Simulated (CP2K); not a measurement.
**PM6 run of GaHCl2O (SMILES [OH][Ga]([Cl])[Cl])**

Aim: the energy change on altering one bond length of GaHCl2O at PM6, from 2 runs. 

Program for the calculation: CP2K 2026.2.

4 further runs of the same task are left out: 3 that didn't finish, 1 set aside as unsound or not needed.

## (1) Starting point

The species is GaHCl2O (5 atoms), meant as a singlet with charge 0. As SMILES, `[OH][Ga]([Cl])[Cl]`. Geometry: relaxed at PBE0-D4/def2-TZVP.

Bond lengths: O1–Ga2 1.765 Å, Ga2–Cl3 2.109 Å, Ga2–Cl4 2.123 Å, O1–H5 0.961 Å. Angles: O1–Ga2–Cl3 118.8°, O1–Ga2–Cl4 120.6°, Cl3–Ga2–Cl4 120.6°, Ga2–O1–H5 112.9°.

## (2) The energy at PM6

molecule.inp reads:

```
&GLOBAL
  PROJECT_NAME molecule
  RUN_TYPE ENERGY
  PRINT_LEVEL MEDIUM
&END GLOBAL

&FORCE_EVAL
  METHOD QS
  &DFT
    # Quickstep
    &QS
      METHOD PM6
      EPS_DEFAULT 1.0E-10
      &SE
        &COULOMB
          CUTOFF [angstrom] 50
          RC_RANGE [angstrom] 0
        &END COULOMB
        &EXCHANGE
          CUTOFF [angstrom] 50
          RC_RANGE [angstrom] 0
        &END EXCHANGE
      &END SE
    &END QS
    # cluster boundary conditions
    &POISSON
      PERIODIC NONE
      POISSON_SOLVER ANALYTIC
    &END POISSON
    &SCF
      SCF_GUESS ATOMIC
      EPS_SCF 1.0E-06
      MAX_SCF 150
      ADDED_MOS 8
      &DIAGONALIZATION
        ALGORITHM STANDARD
      &END DIAGONALIZATION
      &MIXING
        METHOD DIRECT_P_MIXING
        ALPHA 0.4
      &END MIXING
    &END SCF
    &PRINT
      &MOMENTS
        PERIODIC F
        REFERENCE COM
        MAX_MOMENT 1
      &END MOMENTS
      &MO ON
        ENERGIES T
        OCCUPATION_NUMBERS T
        NDIGITS 6
        &EACH
          QS_SCF 0
        &END EACH
        ADD_LAST NUMERIC
      &END MO
      &HIRSHFELD OFF
      &END HIRSHFELD
    &END PRINT
  &END DFT
  &SUBSYS
    # box in angstrom
    &CELL
      ABC 12.9 13.5 12.2
      PERIODIC NONE
    &END CELL
    &COORD
      O      0.254500     1.354600     0.245900
      Ga     0.118500    -0.394500     0.056800
      Cl     1.500000    -1.634900     1.057700
      Cl    -1.407900    -1.236300    -1.155800
      H     -0.415200     1.837400    -0.246000
    &END COORD
    &TOPOLOGY
      &CENTER_COORDINATES
      &END CENTER_COORDINATES
    &END TOPOLOGY
  &END SUBSYS
&END FORCE_EVAL
```

Launch:

```console
$ OMP_NUM_THREADS=1 cp2k.psmp -i molecule.inp -o molecule.out
```

What it wrote:

```text
CP2K| version string:                                       CP2K version 2026.2
[...]
 GLOBAL| Method name                                                        CP2K
[...]
 GLOBAL| Run type                                                         ENERGY
[...]
                             - Atoms:                                          5
[...]
                             - Spherical basis functions:                     27
[...]
 Number of electrons:                                                         24
[...]
     1 P_Mix/Diag. 0.40E+00    0.0     0.53451327       -29.1760963717 -2.92E+01
[...]
    16 DIIS/Diag.  0.13E-06    0.0     0.00000027       -32.2126458205 -3.68E-12
  *** SCF run converged in    16 steps ***
  Core-core repulsion energy [eV]:                           1022.70209977539798
  Core Hamiltonian energy [eV]:                             -1417.33343367430280
  Two-electron integral energy [eV]:                         -963.83867311708389
  Electronic energy [eV]:                                   -1899.25277023284480
  Total energy [eV]:                                         -876.55067045744681
  Atomic reference energy [eV]:                               871.57188761699410
  Heat of formation [kcal/mol]:                              -114.81346893354745
[...]
 SE_DIPOLE| Moment [Debye]          0.86135808      -0.61429370       0.63373432
 SE_DIPOLE| Derivative [a.u.]       0.00000000       0.00000000       0.00000000
 ENERGY| Total FORCE_EVAL ( QS ) energy [hartree]            -32.212645820519384
[...]
```

Wall time 1.3 s (1 thread of Intel Xeon at 2.70GHz, shared host); peak memory 0.29 GiB.

## (3) The distorted shape at the same level

qs.inp reads:

```
&GLOBAL
  PROJECT qs
  RUN_TYPE ENERGY
  PRINT_LEVEL MEDIUM
&END GLOBAL

&FORCE_EVAL
  METHOD Quickstep
  &DFT
    &QS
      METHOD PM6
      EPS_DEFAULT 1.0E-10
      &SE
        &COULOMB
          CUTOFF [angstrom] 50
          RC_RANGE [angstrom] 0
        &END COULOMB
        &EXCHANGE
          CUTOFF [angstrom] 50
          RC_RANGE [angstrom] 0
        &END EXCHANGE
      &END SE
    &END QS
    &POISSON
      PERIODIC NONE
      POISSON_SOLVER ANALYTIC
    &END POISSON
    &SCF
      SCF_GUESS ATOMIC
      EPS_SCF 1.0E-06
      MAX_SCF 150
      ADDED_MOS 8
      &DIAGONALIZATION
        ALGORITHM STANDARD
      &END DIAGONALIZATION
      &MIXING
        METHOD DIRECT_P_MIXING
        ALPHA 0.4
      &END MIXING
    &END SCF
    &PRINT
      &MOMENTS
        PERIODIC F
        REFERENCE COM
        MAX_MOMENT 1
      &END MOMENTS
      &MO ON
        ENERGIES T
        OCCUPATION_NUMBERS T
        NDIGITS 6
        &EACH
          QS_SCF 0
        &END EACH
        ADD_LAST NUMERIC
      &END MO
      &HIRSHFELD OFF
      &END HIRSHFELD
    &END PRINT
  &END DFT
  &SUBSYS
    &CELL
      ABC 12.9 13.7 12.2
      PERIODIC NONE
    &END CELL
    &COORD
      O      0.589329     1.113215     0.491835
      Ga     0.453329    -0.635885     0.302735
      Cl     1.834829    -1.876285     1.303635
      Cl    -1.073071    -1.477685    -0.909865
      H     -0.415200     1.837400    -0.246000
    &END COORD
    &TOPOLOGY
      &CENTER_COORDINATES
      &END CENTER_COORDINATES
    &END TOPOLOGY
  &END SUBSYS
&END FORCE_EVAL
```

Launch:

```console
$ OMP_NUM_THREADS=1 cp2k.psmp -i qs.inp -o qs.out
```

What it wrote:

```text
CP2K| version string:                                       CP2K version 2026.2
[...]
 GLOBAL| Method name                                                        CP2K
[...]
 GLOBAL| Run type                                                         ENERGY
[...]
                             - Atoms:                                          5
[...]
                             - Spherical basis functions:                     27
[...]
 Number of electrons:                                                         24
[...]
     1 P_Mix/Diag. 0.40E+00    0.0     0.78357484       -29.3967486933 -2.94E+01
[...]
    15 DIIS/Diag.  0.25E-06    0.0     0.00000051       -32.1501522240 -2.62E-11
  *** SCF run converged in    15 steps ***
  Core-core repulsion energy [eV]:                           1001.11712596718041
  Core Hamiltonian energy [eV]:                             -1415.03656710782207
  Two-electron integral energy [eV]:                         -921.86138414596223
  Electronic energy [eV]:                                   -1875.96725918080301
  Total energy [eV]:                                         -874.85013321362271
  Atomic reference energy [eV]:                               871.57188761699410
  Heat of formation [kcal/mol]:                               -75.59814537539322
[...]
 SE_DIPOLE| Moment [Debye]          1.66936458      -2.10785827       1.18330330
 SE_DIPOLE| Derivative [a.u.]       0.00000000       0.00000000       0.00000000
 ENERGY| Total FORCE_EVAL ( QS ) energy [hartree]            -32.150152223986829
[...]
```

It took 1.2 s on 1 thread of Intel Xeon at 2.70GHz, shared host; peak memory 0.29 GiB.

## (4) Summary of results

Level: PM6.

| quantity | value |
| --- | --- |
| first shape: total energy | -32.21265 Eh |
| first shape: dipole moment | 1.23 D |
| first shape: HOMO energy | -11.74 eV |
| first shape: LUMO energy | -2.09 eV |
| first shape: HOMO–LUMO gap | 9.65 eV |
| first shape: heat of formation | -114.8 kcal/mol |
| distorted shape: total energy | -32.15015 Eh |
| distorted shape: dipole moment | 2.94 D |
| distorted shape: HOMO energy | -11.47 eV |
| distorted shape: LUMO energy | -1.79 eV |
| distorted shape: HOMO–LUMO gap | 9.68 eV |
| distorted shape: heat of formation | -75.6 kcal/mol |
| energy change with the O1–H5 bond stretched from 0.961 to 1.442 Å | 1.701 eV |

With the O1–H5 bond stretched from 0.961 to 1.442 Å the energy rises by 1.70 eV (39 kcal/mol). The first shape isn't relaxed at this level, so the change isn't measured from a minimum.
